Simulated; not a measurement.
# NbC: the cost of one run

Program: an electronic-structure code. Level of theory: DFT PBE, scalar-relativistic, plane waves, PAW. These are calculated values, not measurements.

4 further runs of the same task are left out: 1 that didn't finish, 3 set aside as unsound or not needed.

### Step 1. The system as given

Symmetry: P6_3/mmc, No. 194, hexagonal system. The conventional cell has a = 3.193 Å, b = 3.193 Å, c = 5.494 Å, α = 90.00°, β = 90.00°, γ = 120.00°. Around Zr (site symmetry -6m2) lie 6 N at 2.30 Å. N (site symmetry -3m) is surrounded by 6 Zr at 2.30 Å.

As a file:

```
CELL_PARAMETERS angstrom
3.19266 0.00000 0.00000
-1.59633 2.76493 0.00000
0.00000 0.00000 5.49403
ATOMIC_POSITIONS crystal
Zr 0.33333 0.66667 0.25000
Zr 0.66667 0.33333 0.75000
N 0.00000 0.00000 0.00000
N 0.00000 0.00000 0.50000
```

It goes back to an entry of the Materials Project, which need not be the stable form.

It is the result of an earlier relaxation at this level (volume 12.12 Å³/atom; gap on the mesh: none (metal)).

### Step 2. Swap N → C, Zr → Nb

The start of NbC: fractional positions of relaxed ZrN, cell scaled by 0.984, a guess from tabulated radii.

### Step 3. Quick check of gap, pressure and forces (NbC)

Contents of input.yaml:

```yaml
crystal:
  lattice:
    - [3.1407854961, 0.0, 0.0]
    - [-1.5703927481, 2.7200000275, 0.0]
    - [0.0, 0.0, 5.4047553294]
  atoms:
    - { symbol: Nb, position: [0.3333333333, 0.6666666667, 0.25] }
    - { symbol: Nb, position: [0.6666666667, 0.3333333333, 0.75] }
    - { symbol: C, position: [0.0, 0.0, 0.0] }
    - { symbol: C, position: [0.0, 0.0, 0.5] }
basis:
  ecutwfc: 420
kpoints:
  mp_grid: { grid: [6, 6, 4] }
hamiltonian:
  xc: pbe
scf:
  occupations: { method: gaussian, width: 0.1 }
output:
  forces: true
  stress: true
  eigenvalues: true
```

Run with:

```console
$ dft run input.yaml --threads 1 --pin off --max-ram 2560MiB --backend cpu --events-out ev --progress --plain --runs-dir out
```

Q: Estimate wall time and peak memory on 1 thread of Arm Neoverse V2, shared host.

About 1.1 s, with a peak of 0.29 GiB.
